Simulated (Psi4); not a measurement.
**BH3O3 (B(OH)3): M06-2X/def2-SVPD**

Aim: the vertical electron affinity of BH3O3 (B(OH)3) at M06-2X/def2-SVPD, from 2 runs. 

Program for the calculation: Psi4 1.11.

4 further runs of the same task are left out: 2 that didn't finish, 2 set aside as unsound or not needed.

### Step 1. Starting point

The species is BH3O3 (7 atoms), meant as a singlet with charge 0. As SMILES, `OB(O)O`. The coordinates come from a GFN2-xTB relaxation. This is a higher conformer, about 20 kJ/mol above the lowest found by a separate search.

Bond lengths: B1–O2 1.350 Å, B1–O4 1.372 Å, B1–O6 1.357 Å, O2–H3 0.957 Å, O4–H5 0.955 Å, O6–H7 0.956 Å. Angles: O2–B1–O4 118.3°, O2–B1–O6 117.6°, O4–B1–O6 124.1°, B1–O2–H3 113.2°, B1–O4–H5 117.5°, B1–O6–H7 116.7°.

### Step 2. The energy at M06-2X/def2-SVPD

bh3o3.in reads:

```
memory 1.6 GB

molecule system {
  0 1
  B
  O 1 1.349727
  H 2 0.956512 1 113.21816
  O 1 1.372279 2 118.26391 3 -0.13511
  H 4 0.955339 1 117.45011 2 179.80955
  O 1 1.357298 2 117.60295 3 179.86161
  H 6 0.955536 1 116.745 2 179.88112
  units angstrom
  symmetry c1
  no_reorient
  no_com
}

set {
  basis def2-SVPD
  puream true
  e_convergence 1e-09
  d_convergence 1e-08
  scf_type pk
  dft_radial_points 99
  dft_spherical_points 590
}

E, wfn = energy('m06-2x', return_wfn=True)
oeprop(wfn, 'MAYER_INDICES', 'LOWDIN_CHARGES', 'DIPOLE')
```

Run with:

```
$ psi4 -n 1 bh3o3.in bh3o3.out
```

bh3o3.out:

```text
[...]
  Running in c1 symmetry.
[...]
  Nuclear repulsion =  116.751202628786842
[...]
  Multiplicity = 1
[...]
  Nalpha       = 16
  Nbeta        = 16
[...]
    Number of basis functions: 113
[...]
   @RKS iter   1:  -251.94564767971107   -4.47420e-01   7.62385e-03 ADIIS/DIIS
[...]
   @RKS iter  11:  -252.23015732906819   -5.40012e-12   3.46657e-09 DIIS
[...]
    Orbital Energies [Eh]
    ---------------------
    Doubly Occupied:
       1A    -19.653684     2A    -19.649088     3A    -19.639071
       4A     -7.121704     5A     -1.168801     6A     -1.121455
       7A     -1.116810     8A     -0.682253     9A     -0.652693
      10A     -0.584347    11A     -0.518198    12A     -0.501632
      13A     -0.454215    14A     -0.431837    15A     -0.414191
      16A     -0.405140
[...]
  @RKS Final Energy:  -252.23015732906819
   => Energetics <=
    Nuclear Repulsion Energy =            116.7512026287868423
    One-Electron Energy =                -577.4280383145628548
    Two-Electron Energy =                 223.3486516691784516
    DFT Exchange-Correlation Energy =     -14.9019733124705933
    Empirical Dispersion Energy =           0.0000000000000000
    VV10 Nonlocal Energy =                  0.0000000000000000
    Total Energy =                       -252.2301573290681915
[...]
 Multipole Moments:
 ------------------------------------------------------------------------------------
     Multipole            Electronic (a.u.)      Nuclear  (a.u.)        Total (a.u.)
 ------------------------------------------------------------------------------------
 L = 1.  Multiply by 2.5417464519 to convert [e a0] to [Debye]
 Dipole X            :          0.0003317           -0.0009714           -0.0006397
 Dipole Y            :          0.2454797           -0.8005053           -0.5550256
 Dipole Z            :          0.3419216           -1.3605536           -1.0186320
 Magnitude           :                                                    1.1600280
[...]
```

It took 92 s on 1 thread of Intel Xeon Platinum 8259CL at 2.50GHz (Skylake/Cascade Lake), shared host; peak memory 0.66 GiB.

### Step 3. The doublet anion: energy and gradient at UM06-2X/def2-SVPD

job.in reads:

```
memory 1.6 GB

molecule {
  -1 2
  B
  O 1 r2
  H 2 r3 1 a3
  O 1 r4 2 a4 3 d4
  H 4 r5 1 a5 2 d5
  O 1 r6 2 a6 3 d6
  H 6 r7 1 a7 2 d7

  r2 = 1.349727
  r3 = 0.956512
  a3 = 113.21816
  r4 = 1.372279
  a4 = 118.26391
  d4 = -0.13511
  r5 = 0.955339
  a5 = 117.45011
  d5 = 179.80955
  r6 = 1.357298
  a6 = 117.60295
  d6 = 179.86161
  r7 = 0.955536
  a7 = 116.745
  d7 = 179.88112
  symmetry c1
}

set globals {
  basis                def2-SVPD
  reference            uks
  puream               true
  e_convergence        1e-09
  d_convergence        1e-08
  scf_type             pk
  dft_radial_points    99
  dft_spherical_points 590
  maxiter              200
}

e, wfn = gradient("m06-2x", return_wfn=True)
oeprop(wfn, "QUADRUPOLE", "LOWDIN_CHARGES", "MAYER_INDICES", title="M06-2X")
print_variables()
```

Run with:

```
$ psi4 -n 1 job.in job.out
```

job.out:

```text
[...]
  Running in c1 symmetry.
[...]
  Nuclear repulsion =  116.751202628786842
[...]
  Multiplicity = 2
[...]
  Nalpha       = 17
  Nbeta        = 16
[...]
    Number of basis functions: 113
[...]
   @UKS iter   1:  -251.59260491525396   -9.43775e-02   8.99827e-03 DIIS/ADIIS
[...]
   @UKS iter  20:  -252.19723309513162   -1.73372e-11   7.74355e-09 DIIS
[...]
   @S^2 Observed:                7.515592323E-01
[...]
  @UKS Final Energy:  -252.19723309513162
   => Energetics <=
    Nuclear Repulsion Energy =            116.7512026287868423
    One-Electron Energy =                -582.6609417370048050
    Two-Electron Energy =                 228.6687238420125254
    DFT Exchange-Correlation Energy =     -14.9562178289261514
    Empirical Dispersion Energy =           0.0000000000000000
    VV10 Nonlocal Energy =                  0.0000000000000000
    Total Energy =                       -252.1972330951316223
[...]
  -Total Gradient:
     Atom            X                  Y                   Z
    ------   -----------------  -----------------  -----------------
       1        0.000009148689     0.007852584893     0.025194956225
       2        0.000020813372    -0.008126509215    -0.021136074157
       3       -0.000025695669     0.005098591995     0.001098187944
       4       -0.000033927500     0.008383004294    -0.016412070661
       5        0.000018115438    -0.004279867480     0.013161323090
       6        0.000020530508    -0.013287706912    -0.013221011498
       7       -0.000008646196     0.004351106870     0.011323257576
[...]
 Multipole Moments:
 ------------------------------------------------------------------------------------
     Multipole            Electronic (a.u.)      Nuclear  (a.u.)        Total (a.u.)
 ------------------------------------------------------------------------------------
 L = 1.  Multiply by 2.5417464519 to convert [e a0] to [Debye]
 Dipole X            :          0.0017301           -0.0009714            0.0007588
 Dipole Y            :          0.6239774           -0.8005053           -0.1765279
 Dipole Z            :          2.3531217           -1.3605536            0.9925682
 Magnitude           :                                                    1.0081440
 L = 2.  Multiply by 1.3450342976 to convert [e a0^2] to [Debye ang]
 Quadrupole XX       :        -30.0392508            0.0004773          -30.0387735
 Quadrupole XY       :          0.2108089           -0.2030527            0.0077562
[...]
```

It took 3.4 min on 1 thread of Intel Xeon Platinum 8259CL at 2.50GHz (Skylake/Cascade Lake), shared host; peak memory 0.66 GiB.

### Step 4. Outcome

Level: M06-2X/def2-SVPD.

| quantity | value |
| --- | --- |
| singlet BH3O3: total energy | -252.23016 Eh |
| singlet BH3O3: dipole moment | 2.95 D |
| singlet BH3O3: HOMO energy | -11.02 eV |
| singlet BH3O3: LUMO energy | -0.19 eV |
| singlet BH3O3: HOMO–LUMO gap | 10.83 eV |
| doublet anion: total energy | -252.19723 Eh |
| doublet anion: HOMO energy (highest over α and β) | 1.58 eV |
| doublet anion: LUMO energy (lowest over α and β) | 1.58 eV |
| doublet anion: ⟨S²⟩ | 0.752 |
| doublet anion: largest force on an atom | 1.357 eV/Å |
| vertical electron affinity (to the doublet anion) | -0.896 eV |

The anion lies 0.90 eV (86.4 kJ/mol) above the neutral: the electron isn't bound at this level, and such a value depends on the basis. The HOMO (doublet anion) lies at positive energy, 1.58 eV; only total energies tell whether the electron is bound.
